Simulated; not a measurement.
# Al46O72Ga2: the cost of one run

All numbers are computed with an electronic-structure code (PAW, plane waves).

## (1) The starting cell

120 atoms (46 Al, 72 O, 2 Ga); a = 9.548 Å, b = 9.548 Å, c = 13.014 Å, α = 90.00°, β = 90.00°, γ = 120.00°. All atoms were shaken off their sites by about 0.02 Å along each axis; atoms next to an added one may be pushed further to make room. Defect site 1: (0.500, 0.500, 0.352). Defect site 2: (0.167, 0.833, 0.815).

Steps to follow: (2) PBEsol relaxation at the single k point (¼, ¼, ¼), on 1 × NVIDIA H100 80GB HBM3 with 4 threads of AMD EPYC 7R13; (3) r²SCAN single point at the single k point (¼, ¼, ¼), on 1 × NVIDIA H100 80GB HBM3 with 4 threads of AMD EPYC 7R13.

## (2) PBEsol relaxation in the fixed cell

The input, in.yaml:

```yaml
crystal:
  lattice:
    - [9.547862, 0.000000, 0.000000]
    - [-4.773931, 8.268691, 0.000000]
    - [0.000000, 0.000000, 13.013576]
  atoms:
    - { symbol: Al, position: [0.336854, 0.168658, 0.186637] }
    - { symbol: Al, position: [0.335911, 0.668222, 0.183309] }
    - { symbol: Al, position: [0.835366, 0.170642, 0.185627] }
    - { symbol: Al, position: [0.832181, 0.666645, 0.185377] }
    - { symbol: Al, position: [0.165789, 0.336453, 0.018588] }
    - { symbol: Al, position: [0.169397, 0.835713, 0.017362] }
    - { symbol: Al, position: [0.662544, 0.329370, 0.021189] }
    - { symbol: Al, position: [0.666607, 0.832228, 0.019934] }
    - { symbol: Al, position: [0.163192, 0.331726, 0.314990] }
    - { symbol: Al, position: [0.166543, 0.830624, 0.317410] }
    - { symbol: Al, position: [0.664735, 0.334696, 0.313917] }
    - { symbol: Al, position: [0.668187, 0.830653, 0.315989] }
    - { symbol: Al, position: [0.170375, 0.336732, 0.518361] }
    - { symbol: Al, position: [0.168627, 0.835264, 0.519467] }
    - { symbol: Al, position: [0.668019, 0.333460, 0.521071] }
    - { symbol: Al, position: [0.664441, 0.833840, 0.521212] }
    - { symbol: Al, position: [0.000688, 0.004652, 0.353975] }
    - { symbol: Al, position: [0.001017, 0.501906, 0.353641] }
    - { symbol: Al, position: [0.498012, 0.995952, 0.351144] }
    - { symbol: Al, position: [0.000990, 0.001252, 0.147696] }
    - { symbol: Al, position: [0.999690, 0.498427, 0.147514] }
    - { symbol: Al, position: [0.497815, 0.000472, 0.150569] }
    - { symbol: Al, position: [0.501899, 0.500394, 0.146941] }
    - { symbol: Al, position: [0.997432, 0.996866, 0.645153] }
    - { symbol: Al, position: [0.997456, 0.501627, 0.647937] }
    - { symbol: Al, position: [0.499350, 0.997292, 0.649124] }
    - { symbol: Al, position: [0.496265, 0.496882, 0.649262] }
    - { symbol: Al, position: [0.997861, 0.997758, 0.852118] }
    - { symbol: Al, position: [0.001832, 0.503799, 0.851918] }
    - { symbol: Al, position: [0.500827, 0.999507, 0.851556] }
    - { symbol: Al, position: [0.502280, 0.500968, 0.851011] }
    - { symbol: Al, position: [0.334507, 0.166339, 0.683274] }
    - { symbol: Al, position: [0.333577, 0.666276, 0.685581] }
    - { symbol: Al, position: [0.835639, 0.165580, 0.684664] }
    - { symbol: Al, position: [0.830322, 0.665635, 0.685273] }
    - { symbol: Al, position: [0.332863, 0.163112, 0.481570] }
    - { symbol: Al, position: [0.333862, 0.671206, 0.482282] }
    - { symbol: Al, position: [0.833684, 0.168097, 0.478357] }
    - { symbol: Al, position: [0.831723, 0.669367, 0.482858] }
    - { symbol: Al, position: [0.330659, 0.165378, 0.983631] }
    - { symbol: Al, position: [0.333007, 0.668150, 0.981127] }
    - { symbol: Al, position: [0.833442, 0.168356, 0.983613] }
    - { symbol: Al, position: [0.830765, 0.664853, 0.979513] }
    - { symbol: Al, position: [0.163654, 0.332046, 0.813716] }
    - { symbol: Al, position: [0.663497, 0.332610, 0.814409] }
    - { symbol: Al, position: [0.667419, 0.831766, 0.814621] }
    - { symbol: O, position: [0.155226, 0.002112, 0.249690] }
    - { symbol: O, position: [0.151888, 0.498092, 0.253368] }
    - { symbol: O, position: [0.652237, 0.001795, 0.246277] }
    - { symbol: O, position: [0.649985, 0.499572, 0.250396] }
    - { symbol: O, position: [0.337846, 0.014331, 0.082878] }
    - { symbol: O, position: [0.331957, 0.512777, 0.082241] }
    - { symbol: O, position: [0.834337, 0.011811, 0.081793] }
    - { symbol: O, position: [0.836437, 0.512892, 0.082541] }
    - { symbol: O, position: [0.999066, 0.154339, 0.250154] }
    - { symbol: O, position: [0.001932, 0.653832, 0.250592] }
    - { symbol: O, position: [0.503573, 0.152813, 0.252455] }
    - { symbol: O, position: [0.499761, 0.653065, 0.249653] }
    - { symbol: O, position: [0.347288, 0.345154, 0.252780] }
    - { symbol: O, position: [0.347295, 0.849326, 0.248952] }
    - { symbol: O, position: [0.846719, 0.347770, 0.251346] }
    - { symbol: O, position: [0.847892, 0.847631, 0.251203] }
    - { symbol: O, position: [0.176982, 0.165299, 0.084180] }
    - { symbol: O, position: [0.180720, 0.665772, 0.085274] }
    - { symbol: O, position: [0.678309, 0.162848, 0.083294] }
    - { symbol: O, position: [0.678475, 0.666685, 0.080761] }
    - { symbol: O, position: [0.179883, 0.016651, 0.584646] }
    - { symbol: O, position: [0.177767, 0.509581, 0.583127] }
    - { symbol: O, position: [0.682312, 0.009582, 0.584810] }
    - { symbol: O, position: [0.678914, 0.509148, 0.584423] }
    - { symbol: O, position: [0.167161, 0.182926, 0.414908] }
    - { symbol: O, position: [0.167818, 0.679954, 0.415997] }
    - { symbol: O, position: [0.665090, 0.181712, 0.416676] }
    - { symbol: O, position: [0.664682, 0.676111, 0.415686] }
    - { symbol: O, position: [0.013681, 0.330078, 0.417304] }
    - { symbol: O, position: [0.012686, 0.833824, 0.419160] }
    - { symbol: O, position: [0.514351, 0.331936, 0.418036] }
    - { symbol: O, position: [0.513028, 0.835035, 0.415916] }
    - { symbol: O, position: [0.014995, 0.181751, 0.918112] }
    - { symbol: O, position: [0.013966, 0.680127, 0.916350] }
    - { symbol: O, position: [0.515652, 0.182184, 0.914129] }
    - { symbol: O, position: [0.511949, 0.678681, 0.914804] }
    - { symbol: O, position: [0.998809, 0.343584, 0.749796] }
    - { symbol: O, position: [0.002448, 0.846305, 0.748033] }
    - { symbol: O, position: [0.501402, 0.348930, 0.751650] }
    - { symbol: O, position: [0.502381, 0.848673, 0.749463] }
    - { symbol: O, position: [0.487499, 0.318599, 0.084084] }
    - { symbol: O, position: [0.487479, 0.820585, 0.086444] }
    - { symbol: O, position: [0.984392, 0.317223, 0.081117] }
    - { symbol: O, position: [0.988675, 0.823533, 0.082691] }
    - { symbol: O, position: [0.484533, 0.167173, 0.581171] }
    - { symbol: O, position: [0.485656, 0.663840, 0.582896] }
    - { symbol: O, position: [0.985910, 0.165270, 0.579500] }
    - { symbol: O, position: [0.985157, 0.667268, 0.585586] }
    - { symbol: O, position: [0.327771, 0.315823, 0.582978] }
    - { symbol: O, position: [0.333578, 0.819561, 0.584297] }
    - { symbol: O, position: [0.828153, 0.321392, 0.583164] }
    - { symbol: O, position: [0.834373, 0.819780, 0.581795] }
    - { symbol: O, position: [0.319211, 0.484942, 0.417219] }
    - { symbol: O, position: [0.318750, 0.990076, 0.417089] }
    - { symbol: O, position: [0.821488, 0.488830, 0.417011] }
    - { symbol: O, position: [0.816611, 0.991416, 0.416892] }
    - { symbol: O, position: [0.323046, 0.337723, 0.915217] }
    - { symbol: O, position: [0.324383, 0.836405, 0.918030] }
    - { symbol: O, position: [0.819540, 0.331462, 0.913044] }
    - { symbol: O, position: [0.822111, 0.837950, 0.917828] }
    - { symbol: O, position: [0.349994, 0.003629, 0.749293] }
    - { symbol: O, position: [0.342799, 0.496170, 0.750883] }
    - { symbol: O, position: [0.848143, 0.997651, 0.752435] }
    - { symbol: O, position: [0.851875, 0.502525, 0.750609] }
    - { symbol: O, position: [0.153279, 0.148919, 0.751781] }
    - { symbol: O, position: [0.155461, 0.652345, 0.752916] }
    - { symbol: O, position: [0.652546, 0.155567, 0.755642] }
    - { symbol: O, position: [0.654850, 0.654597, 0.750255] }
    - { symbol: O, position: [0.165520, 0.486769, 0.917508] }
    - { symbol: O, position: [0.169990, 0.984249, 0.918517] }
    - { symbol: O, position: [0.663649, 0.483730, 0.918154] }
    - { symbol: O, position: [0.664303, 0.985101, 0.915177] }
    - { symbol: Ga, position: [0.496265, 0.496011, 0.354224] }
    - { symbol: Ga, position: [0.162379, 0.829756, 0.816759] }
  symmetry: { detect: false }
kpoints:
  mp_grid: { grid: [1, 1, 1], shift: [0.25, 0.25, 0.25] }
hamiltonian:
  xc: pbesol
scf:
  occupations: { method: fermi_dirac, width: 0.01 }
relax:
  f_tol: 0.03
  max_steps: 80
  escape_saddle: false
  adjacent_minimum: "off"
output:
  forces: true
  eigenvalues: true
  populations: true
```

The run is started by

```bash
> dft run in.yaml --threads 4 --pin off --max-ram 61750MiB --runs-dir r --events-out ev --progress --plain --backend cuda --devices 0, --max-vram 37GiB
```

Q: Estimate wall time and peak memory on 1 × NVIDIA H100 80GB HBM3 with 4 threads of AMD EPYC 7R13, shared host.

About 8.9 s, with a peak of 1.4 GiB on the host.
